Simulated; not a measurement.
# CaSc: candidate structures

2 trial structures of CaSc are relaxed, then compared.

Method: DFT PBE, scalar-relativistic, plane waves, PAW.

### Step 1. The structure to begin with

Symmetry: Pm-3m, No. 221, cubic system. Conventional cell: a = 3.654 Å, b = 3.654 Å, c = 3.654 Å, α = 90.00°, β = 90.00°, γ = 90.00°. Around Ca (site symmetry m-3m) lie 8 Sc at 3.16 Å. Sc (site symmetry m-3m) is surrounded by 8 Ca at 3.16 Å.

Structure file:

```cif
data_structure
_symmetry_space_group_name_H-M 'P 1'
_symmetry_Int_Tables_number 1
_cell_length_a 3.6543
_cell_length_b 3.6543
_cell_length_c 3.6543
_cell_angle_alpha 90.000
_cell_angle_beta 90.000
_cell_angle_gamma 90.000
_cell_volume 48.80
loop_
_atom_site_label
_atom_site_type_symbol
_atom_site_fract_x
_atom_site_fract_y
_atom_site_fract_z
_atom_site_occupancy
Ca1 Ca 0.00000 0.00000 0.00000 1
Sc1 Sc 0.50000 0.50000 0.50000 1
```

This is candidate A: caesium chloride type (Pm-3m, No. 221).

### Step 2. Probe: one point at the start (candidate A)

The input, input.yaml:

```yaml
crystal:
  lattice:
    - [3.6542551534, 0.0, 0.0]
    - [0.0, 3.6542551534, 0.0]
    - [0.0, 0.0, 3.6542551534]
  atoms:
    - { symbol: Ca, position: [0.0, 0.0, 0.0] }
    - { symbol: Sc, position: [0.5, 0.5, 0.5] }
basis:
  ecutwfc: 420
kpoints:
  mp_grid: { grid: [6, 6, 6] }
hamiltonian:
  xc: pbe
scf:
  occupations: { method: gaussian, width: 0.1 }
  lower_state_search: "off"
output:
  forces: true
  stress: true
  eigenvalues: true
```

The run is started by

```console
$ dft run input.yaml --threads 1 --pin off --max-ram 2560MiB --backend cpu --events-out ev --progress --plain --runs-dir out
```

Output, shortened:

```text
Warning: RAYON_NUM_THREADS=1 ignored (pool sized by the plan → 1); use --threads N
[...]
Pseudopotentials: kind: paw
Pseudopotential: Ca, paw, valence charge 10, recommended cutoff 420 eV (normal), Ca.paw
Pseudopotential: Sc, paw, valence charge 11, recommended cutoff 420 eV (normal), Sc.paw
Functional definition: PBE
[...]
Crystal: 2 atoms, lattice volume = 48.797 Å³
Basis set: ecut = 420 eV, 949 PW (Γ), exchange–correlation on 50×50×50 points (8 copies of the dense FFT grid, shifted against one another)
Bands: 15, of which v1, the nominal top of the filled ones, is band 11 counted from 1 (10 counted from 0)
Symmetry: 48 space group operations
Space group: Pm-3m (ITA 221), of the structure as read, at distance tolerance 3.7e-5 Å
[...]
SCF converged after 6 iterations
Free energy (F): -3951.652313 eV
[...]
E sigma→0 (E₀):  -3951.641865 eV
Entropy (-TS):   -0.020896 eV (-10.448 meV/atom)
Fermi energy:    9.704747 eV
[...]
--- Forces (eV/Å), atoms counted from 1 ---
  atom   1  Ca    -0.00000000     0.00000000    -0.00000000
  atom   2  Sc     0.00000000    -0.00000000    -0.00000000
[...]
--- Stress (GPa, compression-positive) ---
       11.349635       0.000000       0.000000
        0.000000      11.349635       0.000000
        0.000000       0.000000      11.349635
  P = ⅓ Tr σ = 11.3496 GPa (113.496 kbar)
--- Band table (eV; the first three rows and the last of 20) ---
  k-point 0: bands = ["-39.9707", "-30.7994", "-18.5986", "-18.5986", "-18.5986", "-11.8165", "-11.8165", "-11.8165", "4.6365", "8.5220", "8.5220", "11.5174", "11.5174", "11.5174", "13.6126"]
[...]
```

Wall time 1.3 s (1 thread of Arm Neoverse V1, shared host); peak memory 0.28 GiB.

From the probe: pressure 11.3 GPa, largest force 0.00 eV/Å, gap on this mesh none (metal). With stress or forces this large, a rough relaxation on a coarse mesh goes ahead of the careful one.

### Step 3. Rough relaxation on the coarse mesh (candidate A)

input.yaml, as its differences from that of step 2:

```diff
@@ -21 +21,6 @@
   eigenvalues: true
+relax:
+  adjacent_minimum: "off"
+  f_tol: 0.04
+  max_steps: 70
+  cell: { stress_tol: 0.4 }
```

The run is started by

```console
$ dft run input.yaml --threads 1 --pin off --max-ram 2560MiB --backend cpu --events-out ev --progress --plain --runs-dir out
```

Output:

```text
Warning: RAYON_NUM_THREADS=1 ignored (pool sized by the plan → 1); use --threads N
Engine: dft, aarch64-unknown-linux-gnu
Pseudopotentials: kind: paw
Pseudopotential: Ca, paw, valence charge 10, recommended cutoff 420 eV (normal), Ca.paw
Pseudopotential: Sc, paw, valence charge 11, recommended cutoff 420 eV (normal), Sc.paw
Functional definition: PBE
  parameter kappa = 0.804
  parameter beta = 0.06672455060314922
  exchange = pbe_x(kappa = kappa, mu = beta*pi^2/3)
  correlation = pbe_c(beta = beta)
Crystal: 2 atoms, lattice volume = 48.797 Å³
Basis set: ecut = 420 eV, 949 PW (Γ), exchange–correlation on 50×50×50 points (8 copies of the dense FFT grid, shifted against one another)
Bands: 15, of which v1, the nominal top of the filled ones, is band 11 counted from 1 (10 counted from 0)
Symmetry: 48 space group operations
Space group: Pm-3m (ITA 221), of the structure as read, at distance tolerance 3.7e-5 Å
k-points: 20 of 216
Non-local potential: Ca, projectors of the file, l = 0: 3, l = 1: 2, l = 2: 2
Non-local potential: Sc, projectors of the file, l = 0: 3, l = 1: 2, l = 2: 3, l = 3: 1
PAW form: soft (Blöchl's): semilocal exchange-correlation on the pseudo side does not see the compensation charge
PAW one-centre angular grid: Ca, 110 points (default); XC on 64 Gauss nodes
PAW one-centre angular grid: Sc, 590 points (default); XC on 64 Gauss nodes
Initial density: superposition of atomic densities (neutral atoms: chi_scale 0, normalization atom), corrected by the library's trained network
Initial wavefunctions: pseudopotential atomic-orbital guess
Functional: x = pbe(κ = 0.804, μ = 0.2195149727645171), c = pbe(β = 0.06672455060314922)
SCF iter   1: F=—  HF=-3951.652596 eV  |F-HF|=—  |Δ(HF+E_count)|=         —  Δρ=2.57e-3  dr2=3.03e-3  ethr=1.77e-3  ⟨swp⟩=5.6  Hψ=1724  notcnv=0
preconditioner: auto → none  [metal: Δε(μ)=0.095 eV  Ē_g=2.815 eV  σ=0.100 eV  W_gap=0.42  n_scr=6 (ndim 8)  ℏωp=11.9 eV  f_vac=0.000  D(μ)=4.15/eV (n_scr^D=56)  sad-step TF]
SCF iter   2: F=—  HF=-3951.652468 eV  |F-HF|=—  |Δ(HF+E_count)|=   1.28e-4  Δρ=1.58e-3  dr2=1.53e-3  ethr=1.44e-5  ⟨swp⟩=1.1  Hψ=463  notcnv=0
SCF iter   3: F=—  HF=-3951.652315 eV  |F-HF|=—  |Δ(HF+E_count)|=   1.53e-4  Δρ=2.43e-4  dr2=3.44e-5  ethr=7.31e-6  ⟨swp⟩=2.2  Hψ=368  notcnv=0
SCF iter   4: F=—  HF=-3951.652313 eV  |F-HF|=—  |Δ(HF+E_count)|=   2.19e-6  Δρ=8.29e-5  dr2=3.21e-6  ethr=1.64e-7  ⟨swp⟩=2.0  Hψ=465  notcnv=0
SCF iter   5: F=—  HF=-3951.652313 eV  |F-HF|=—  |Δ(HF+E_count)|=   1.28e-7  Δρ=3.49e-5  dr2=7.66e-7  ethr=1.53e-8  ⟨swp⟩=2.0  Hψ=471  notcnv=0
SCF iter   6: F=-3951.652313 eV  HF=-3951.652313 eV  |F-HF|=9.82e-9  |Δ(HF+E_count)|=   5.04e-8  Δρ=4.71e-6  dr2=1.40e-8  ethr=4.76e-10  ⟨swp⟩=2.5  Hψ=986  notcnv=0
SCF 1 converged in 6 iterations: F = -3951.652313 eV  dr2 = 1.40e-8
relax step   1: F+E_penalty+E_count = -3951.65231289 eV  Δ(F+E_penalty+E_count) = +0.000e0 eV  max|allowed force component| = 2.235e-29 eV/Å  Δτ_max = 0.0000 Å  P = +11.350 GPa  Ω = 48.797 Å³  (6 SCF iters, dr2 threshold 1.00e-7 eV, accepted)
Crystal: 2 atoms, lattice volume = 56.288 Å³
Basis set: ecut = 420 eV, 1141 PW (Γ), exchange–correlation on 50×50×50 points (8 copies of the dense FFT grid, shifted against one another)
Initial density: handed on by an earlier stage of this run
Initial wavefunctions: those handed on with the density
iter 1 solved again at ethr=5.45e-5 eV; its pass at ethr=3.10e-3 eV (dr2=1.15e-2 eV) is discarded
SCF iter   1: F=—  HF=-3951.994276 eV  |F-HF|=—  |Δ(HF+E_count)|=         —  Δρ=3.26e-3  dr2=1.16e-2  ethr=5.45e-5  ⟨swp⟩=1.0  Hψ=1988  notcnv=0
preconditioner: auto → none  [metal: Δε(μ)=0.096 eV  Ē_g=2.605 eV  σ=0.100 eV  W_gap=0.43  n_scr=6 (ndim 8)  ℏωp=11.1 eV  f_vac=0.000  D(μ)=4.77/eV (n_scr^D=56)]
SCF iter   2: F=—  HF=-3951.992782 eV  |F-HF|=—  |Δ(HF+E_count)|=   1.49e-3  Δρ=1.27e-3  dr2=4.67e-4  ethr=5.45e-5  ⟨swp⟩=2.0  Hψ=397  notcnv=0
SCF iter   3: F=—  HF=-3951.993041 eV  |F-HF|=—  |Δ(HF+E_count)|=   2.59e-4  Δρ=5.52e-4  dr2=8.91e-5  ethr=2.22e-6  ⟨swp⟩=2.1  Hψ=451  notcnv=0
SCF iter   4: F=—  HF=-3951.992977 eV  |F-HF|=—  |Δ(HF+E_count)|=   6.39e-5  Δρ=7.03e-5  dr2=2.44e-6  ethr=4.24e-7  ⟨swp⟩=2.0  Hψ=495  notcnv=0
iter 5 did not close the SCF: its close was put off for the readings that it lacked (scf_convergence_deferred on its scf_iter line)
SCF iter   5: F=-3951.992977 eV  HF=-3951.992977 eV  |F-HF|=1.01e-8  |Δ(HF+E_count)|=   3.67e-7  Δρ=9.25e-6  dr2=2.72e-8  ethr=1.16e-8  ⟨swp⟩=2.6  Hψ=461  notcnv=0
SCF iter   6: F=-3951.992977 eV  HF=-3951.992977 eV  |F-HF|=9.09e-12  |Δ(HF+E_count)|=   2.68e-9  Δρ=1.48e-6  dr2=6.56e-10  ethr=1.29e-10  ⟨swp⟩=2.0  Hψ=927  notcnv=0
the search or the solves at the SCF's close seem to have found levels that the self-consistency loop had missed (the run counts 1). By its estimate they hold under 1e-12 electrons; where the run keeps them, the occupations were computed again with them
SCF 2 converged in 6 iterations: F = -3951.992977 eV  dr2 = 6.56e-10
relax step   2: F+E_penalty+E_count = -3951.99297745 eV  Δ(F+E_penalty+E_count) = -3.407e-1 eV  max|allowed force component| = 1.381e-29 eV/Å  Δτ_max = 0.0000 Å  P = +3.927 GPa  Ω = 56.288 Å³  energy of the carried Pulay correction = -7.010e-4 eV  (6 SCF iters, dr2 threshold 2.00e-7 eV, accepted)
Crystal: 2 atoms, lattice volume = 61.249 Å³
Basis set: ecut = 420 eV, 1213 PW (Γ), exchange–correlation on 50×50×50 points (8 copies of the dense FFT grid, shifted against one another)
iter 1 solved again at ethr=2.93e-5 eV; its pass at ethr=3.10e-3 eV (dr2=6.16e-3 eV) is discarded
SCF iter   1: F=—  HF=-3952.064944 eV  |F-HF|=—  |Δ(HF+E_count)|=         —  Δρ=2.30e-3  dr2=6.20e-3  ethr=2.93e-5  ⟨swp⟩=1.0  Hψ=2066  notcnv=0
preconditioner: auto → Kerker (q_TF=auto, 2.283 Å⁻¹)  [metal: Δε(μ)=0.039 eV  Ē_g=2.402 eV  σ=0.100 eV  W_gap=0.21  n_scr=18 (ndim 8)  ℏωp=10.6 eV  f_vac=0.000  D(μ)=6.00/eV (n_scr^D=80)]
SCF iter   2: F=—  HF=-3952.064176 eV  |F-HF|=—  |Δ(HF+E_count)|=   7.68e-4  Δρ=1.21e-3  dr2=7.42e-4  ethr=2.93e-5  ⟨swp⟩=1.9  Hψ=336  notcnv=0
SCF iter   3: F=—  HF=-3952.064337 eV  |F-HF|=—  |Δ(HF+E_count)|=   1.61e-4  Δρ=6.99e-4  dr2=2.50e-4  ethr=3.54e-6  ⟨swp⟩=1.4  Hψ=309  notcnv=0
SCF iter   4: F=—  HF=-3952.064432 eV  |F-HF|=—  |Δ(HF+E_count)|=   9.46e-5  Δρ=1.04e-4  dr2=4.69e-6  ethr=1.19e-6  ⟨swp⟩=2.1  Hψ=373  notcnv=0
SCF iter   5: F=—  HF=-3952.064269 eV  |F-HF|=—  |Δ(HF+E_count)|=   1.63e-4  Δρ=1.81e-5  dr2=2.01e-7  ethr=9.52e-10  ⟨swp⟩=4.2  Hψ=1520  notcnv=0
SCF iter   6: F=-3952.064269 eV  HF=-3952.064269 eV  |F-HF|=1.45e-8  |Δ(HF+E_count)|=   1.63e-8  Δρ=5.01e-6  dr2=2.76e-8  ethr=9.52e-10  ⟨swp⟩=4.8  Hψ=1159  notcnv=0
SCF 3 converged in 6 iterations: F = -3952.064269 eV  dr2 = 2.76e-8
relax step   3: F+E_penalty+E_count = -3952.06426928 eV  Δ(F+E_penalty+E_count) = -7.129e-2 eV  max|allowed force component| = 2.117e-29 eV/Å  Δτ_max = 0.0000 Å  P = +0.886 GPa  Ω = 61.249 Å³  energy of the carried Pulay correction = -1.113e-3 eV  (6 SCF iters, dr2 threshold 2.00e-7 eV, accepted)
Crystal: 2 atoms, lattice volume = 62.863 Å³
Basis set: ecut = 420 eV, 1237 PW (Γ), exchange–correlation on 50×50×50 points (8 copies of the dense FFT grid, shifted against one another)
iter 1 solved again at ethr=2.85e-6 eV; its pass at ethr=3.10e-3 eV (dr2=5.99e-4 eV) is discarded
SCF iter   1: F=—  HF=-3952.069213 eV  |F-HF|=—  |Δ(HF+E_count)|=         —  Δρ=7.48e-4  dr2=6.42e-4  ethr=2.85e-6  ⟨swp⟩=1.9  Hψ=1952  notcnv=0
preconditioner: auto → Kerker (q_TF=auto, 2.273 Å⁻¹)  [metal: Δε(μ)=0.044 eV  Ē_g=2.372 eV  σ=0.100 eV  W_gap=0.24  n_scr=18 (ndim 8)  ℏωp=10.5 eV  f_vac=0.000  D(μ)=6.34/eV (n_scr^D=80)]
SCF iter   2: F=—  HF=-3952.069136 eV  |F-HF|=—  |Δ(HF+E_count)|=   7.63e-5  Δρ=4.14e-4  dr2=8.34e-5  ethr=2.85e-6  ⟨swp⟩=1.9  Hψ=337  notcnv=0
SCF iter   3: F=—  HF=-3952.069010 eV  |F-HF|=—  |Δ(HF+E_count)|=   1.26e-4  Δρ=2.37e-4  dr2=2.86e-5  ethr=3.97e-7  ⟨swp⟩=1.4  Hψ=309  notcnv=0
SCF iter   4: F=—  HF=-3952.069021 eV  |F-HF|=—  |Δ(HF+E_count)|=   1.09e-5  Δρ=3.34e-5  dr2=5.25e-7  ethr=1.36e-7  ⟨swp⟩=2.0  Hψ=371  notcnv=0
SCF iter   5: F=-3952.069021 eV  HF=-3952.069021 eV  |F-HF|=4.36e-9  |Δ(HF+E_count)|=   4.86e-7  Δρ=6.60e-6  dr2=2.95e-8  ethr=9.52e-10  ⟨swp⟩=5.4  Hψ=1329  notcnv=0
SCF 4 converged in 5 iterations: F = -3952.069021 eV  dr2 = 2.95e-8
relax step   4: F+E_penalty+E_count = -3952.06902143 eV  Δ(F+E_penalty+E_count) = -4.752e-3 eV  max|allowed force component| = 4.240e-30 eV/Å  Δτ_max = 0.0000 Å  P = +0.095 GPa  Ω = 62.863 Å³  energy of the carried Pulay correction = -1.240e-3 eV  (5 SCF iters, dr2 threshold 2.00e-7 eV, accepted)
Basis set: ecut = 420 eV, 1237 PW (Γ), exchange–correlation on 54×54×54 points (8 copies of the dense FFT grid, shifted against one another)
Initial wavefunctions: pseudopotential atomic-orbital guess (no wavefunctions were taken with the density)
iter 1 solved again at ethr=1.26e-7 eV; its pass at ethr=3.10e-3 eV (dr2=2.65e-5 eV) is discarded
SCF iter   1: F=—  HF=-3952.070424 eV  |F-HF|=—  |Δ(HF+E_count)|=         —  Δρ=1.87e-4  dr2=2.28e-6  ethr=1.26e-7  ⟨swp⟩=2.9  Hψ=2530  notcnv=0
preconditioner: auto → Kerker (q_TF=auto, 2.273 Å⁻¹)  [metal: Δε(μ)=0.045 eV  Ē_g=2.376 eV  σ=0.100 eV  W_gap=0.25  n_scr=18 (ndim 8)  ℏωp=10.5 eV  f_vac=0.000  D(μ)=6.37/eV (n_scr^D=80)]
SCF iter   2: F=—  HF=-3952.070414 eV  |F-HF|=—  |Δ(HF+E_count)|=   1.05e-5  Δρ=9.76e-5  dr2=6.20e-7  ethr=1.08e-8  ⟨swp⟩=1.1  Hψ=301  notcnv=0
SCF iter   3: F=—  HF=-3952.070415 eV  |F-HF|=—  |Δ(HF+E_count)|=   1.49e-6  Δρ=6.70e-6  dr2=4.01e-8  ethr=2.95e-9  ⟨swp⟩=2.2  Hψ=388  notcnv=0
SCF iter   4: F=—  HF=-3952.070415 eV  |F-HF|=—  |Δ(HF+E_count)|=   7.77e-9  Δρ=1.24e-6  dr2=1.83e-9  ethr=1.91e-10  ⟨swp⟩=2.1  Hψ=389  notcnv=0
SCF iter   5: F=-3952.070415 eV  HF=-3952.070415 eV  |F-HF|=2.96e-11  |Δ(HF+E_count)|=  7.28e-11  Δρ=4.58e-7  dr2=1.53e-10  ethr=6.10e-12  ⟨swp⟩=4.0  Hψ=878  notcnv=0
SCF 5 converged in 5 iterations: F = -3952.070415 eV  dr2 = 1.53e-10
relax step   5: F+E_penalty+E_count = -3952.07041517 eV  Δ(F+E_penalty+E_count) = -1.394e-3 eV  max|allowed force component| = 1.578e-30 eV/Å  Δτ_max = 0.0000 Å  P = +0.123 GPa  Ω = 62.863 Å³  stress off target by 1.23e-1 GPa  SCF on the basis re-selected at this cell (its energy is not comparable with the rows above)  (5 SCF iters)
basis re-selected at this cell: Δ(F+E_penalty+E_count) = -1.394e-3 eV, ΔP = +0.027 GPa vs the last step (what re-selecting the basis moved, of the pressure what is left beyond the Pulay correction that the steps carried, after the strain that the cell walked since its last selection, with what the two solves' SCF thresholds leave and, on support functions, any second-order correction that the steps lacked; it is no measure of the basis error at this ecutwfc). The dense FFT grid was sized anew with the basis: this SCF ran on 27×27×27 points, the steps before it on 25×25×25, so part of this shift can come from that change (see relax.cell in the input reference). This SCF's stress stands 1.23e-1 GPa from its target on what of the cell is left free (relax.cell.stress_tol is 4.00e-1 GPa) and its largest allowed force component is 1.58e-30 eV/Å (relax.f_tol is 4.00e-2 eV/Å): within both
SCF converged after 5 iterations
Free energy (F): -3952.070415 eV
Harris-Foulkes:  -3952.070415 eV  (|F-HF|=2.96e-11)
Internal energy: -3952.038548 eV  (E = F + TS)
E sigma→0 (E₀):  -3952.054482 eV
Entropy (-TS):   -0.031867 eV (-15.933 meV/atom)
Fermi energy:    7.032436 eV
--- Per-component energies (eV) ---
  E_band       = -346.046409
  E_kinetic    = 536.186516
  E_local      = -1703.485372  (includes V_loc(G=0)·N_el)
  E_nonlocal   = 147.774642
  E_hartree    = 576.112664
  E_xc         = -239.834761
  E_vxc        = -297.999178  (∫ρ·V_xc dr)
  E_paw        = -1813.914010  (= ΣΔE_a)
  E_vpaw       = -180.748190  (= ΣTr[D̂ρ^β])
  E_aug_tail   = 0.000004  (compensation charges beyond the density's cutoff)
  E_ewald      = -1454.878231
  E_smearing   = -0.031867  (= −TS)
  E_closure    = -0.000000  (closes the sum)
  Σ components = -3952.070415   (vs F -3952.070415, Δ=0.00e0)
--- Forces (eV/Å), atoms counted from 1 ---
  atom   1  Ca     0.00000000     0.00000000     0.00000000
  atom   2  Sc    -0.00000000    -0.00000000     0.00000000
  max |Σ_I F_I| component: 3.16e-30 eV/Å
--- Stress (GPa, compression-positive) ---
        0.122936      -0.000000       0.000000
       -0.000000       0.122936       0.000000
        0.000000       0.000000       0.122936
  P = ⅓ Tr σ = 0.1229 GPa (1.229 kbar)
--- Band table (eV; the first three rows and the last of 20) ---
  k-point 0: bands = ["-43.1580", "-33.9625", "-21.7563", "-21.7563", "-21.7563", "-14.9635", "-14.9635", "-14.9635", "2.4482", "6.4059", "6.4059", "8.5326", "8.5326", "8.5326", "10.3509"]
  k-point 1: bands = ["-43.1577", "-33.9616", "-21.7626", "-21.7556", "-21.7556", "-14.9821", "-14.9625", "-14.9625", "2.7582", "6.4155", "6.5723", "8.4403", "8.4403", "8.6039", "10.0640"]
  k-point 2: bands = ["-43.1570", "-33.9597", "-21.7751", "-21.7542", "-21.7542", "-15.0191", "-14.9605", "-14.9605", "3.6299", "6.0321", "7.0103", "8.2675", "8.2675", "8.7627", "9.3857"]
  k-point 19: bands = ["-43.1540", "-33.9508", "-21.7769", "-21.7769", "-21.7769", "-15.0211", "-15.0211", "-15.0211", "6.9312", "6.9312", "6.9312", "7.4013", "7.4013", "7.4013", "9.2811"]
--- Relaxed structure (4 steps of the walk, 4 accepted, 1 SCFs on fresh bases) ---
  F+E_penalty+E_count = -3952.07041517 eV   max|allowed force component| = 1.578e-30 eV/Å   (the final SCF, on the basis selected at the relaxed cell)
  cell:  # Å, volume = 62.8626 Å³
    - [3.9761622514491073, -1.5166698312049482e-33, 0.0]
    - [-4.895071941984224e-34, 3.9761622514491073, -2.1382117680737565e-50]
    - [1.0271626370065257e-33, 2.5679065925163143e-34, 3.9761622514491073]
  atoms:
    - { symbol: Ca, position: [-4.391980179076953e-36, 6.313471507191938e-36, 8.783960358321673e-36] }
    - { symbol: Sc, position: [0.5, 0.5, 0.5] }
```

Wall time 6.8 s (1 thread of Arm Neoverse V1, shared host); peak memory 0.31 GiB.

Relaxation path:

| step | energy from step 1 (eV/cell) | largest force component (eV/Å) | pressure (GPa) | volume (Å³) |
| --- | --- | --- | --- | --- |
| 1 | 0.0000 | 0.0000 | 11.35 | 48.80 |
| 2 | -0.3407 | 0.0000 | 3.93 | 56.29 |
| 3 | -0.4120 | 0.0000 | 0.89 | 61.25 |
| 4 | -0.4167 | 0.0000 | 0.10 | 62.86 |
| 5 | -0.4181 | 0.0000 | 0.12 | 62.86 |

Step 1 is the start. Step 5 repeats the geometry before it on a plane-wave basis chosen anew for that cell, so its energy need not be comparable with the rows above.

|  | before | after | change |
| --- | --- | --- | --- |
| a (Å) | 3.654 | 3.976 | +8.8 % |
| b (Å) | 3.654 | 3.976 | +8.8 % |
| c (Å) | 3.654 | 3.976 | +8.8 % |
| volume (Å³/atom) | 24.40 | 31.43 | +28.8 % |
| shortest distance (Å) | 3.165 | 3.443 | +8.8 % |
| space group (0.01 Å) | Pm-3m | Pm-3m | same |

The run keeps the 48 symmetry operations of the start, so it could not have lowered the symmetry.

### Step 4. Full relaxation (candidate A)

The input, input.yaml:

```yaml
crystal:
  lattice:
    - [3.9761622514, 0.0, 0.0]
    - [0.0, 3.9761622514, 0.0]
    - [0.0, 0.0, 3.9761622514]
  atoms:
    - { symbol: Ca, position: [0.0, 0.0, 0.0] }
    - { symbol: Sc, position: [0.5, 0.5, 0.5] }
basis:
  ecutwfc: 420
kpoints:
  mp_grid: { grid: [14, 14, 14] }
hamiltonian:
  xc: pbe
scf:
  occupations: { method: gaussian, width: 0.1 }
output:
  forces: true
  stress: true
  eigenvalues: true
relax:
  adjacent_minimum: "off"
  f_tol: 0.01
  max_steps: 80
  cell: { stress_tol: 0.05 }
```

The run is started by

```console
$ dft run input.yaml --threads 1 --pin off --max-ram 2560MiB --backend cpu --events-out ev --progress --plain --runs-dir out
```

Output, shortened:

```text
Warning: RAYON_NUM_THREADS=1 ignored (pool sized by the plan → 1); use --threads N
[...]
Pseudopotentials: kind: paw
Pseudopotential: Ca, paw, valence charge 10, recommended cutoff 420 eV (normal), Ca.paw
Pseudopotential: Sc, paw, valence charge 11, recommended cutoff 420 eV (normal), Sc.paw
Functional definition: PBE
[...]
Crystal: 2 atoms, lattice volume = 62.863 Å³
[...]
  F+E_penalty+E_count = -3952.07813853 eV   max|allowed force component| = 2.892e-30 eV/Å   (the final SCF, on the basis selected at the relaxed cell)
  cell:  # Å, volume = 63.0111 Å³
    - [3.9792910132469093, 8.024708101613482e-36, 3.209883240645393e-35]
    - [8.024708101613482e-36, 3.9792910132469093, 0.0]
    - [-2.407412430484045e-35, 0.0, 3.9792910132469093]
  atoms:
    - { symbol: Ca, position: [2.522755484508962e-36, -7.883610889090506e-38, -6.306888711272406e-38] }
    - { symbol: Sc, position: [0.5, 0.5, 0.5] }
```

Run time: 22 s. Hardware: 1 thread of Arm Neoverse V1, shared host; peak memory 0.4 GiB.

Step by step:

```csv
step,energy from step 1 (eV/cell),largest force component (eV/Å),pressure (GPa),volume (Å³)
1,0.0000,0.0000,0.10,62.86
2,0.0000,0.0000,0.03,63.01
3,-0.0001,0.0000,0.03,63.01
```

Step 1 is the start. Step 3 repeats the geometry before it on a plane-wave basis chosen anew for that cell, so its energy need not be comparable with the rows above.

|  | before | after | change |
| --- | --- | --- | --- |
| a (Å) | 3.976 | 3.979 | +0.1 % |
| b (Å) | 3.976 | 3.979 | +0.1 % |
| c (Å) | 3.976 | 3.979 | +0.1 % |
| volume (Å³/atom) | 31.43 | 31.51 | +0.2 % |
| shortest distance (Å) | 3.443 | 3.446 | +0.1 % |
| space group (0.01 Å) | Pm-3m | Pm-3m | same |

The run keeps the 48 symmetry operations of the start, so it could not have lowered the symmetry.

(Continued in part 2 of 3.)
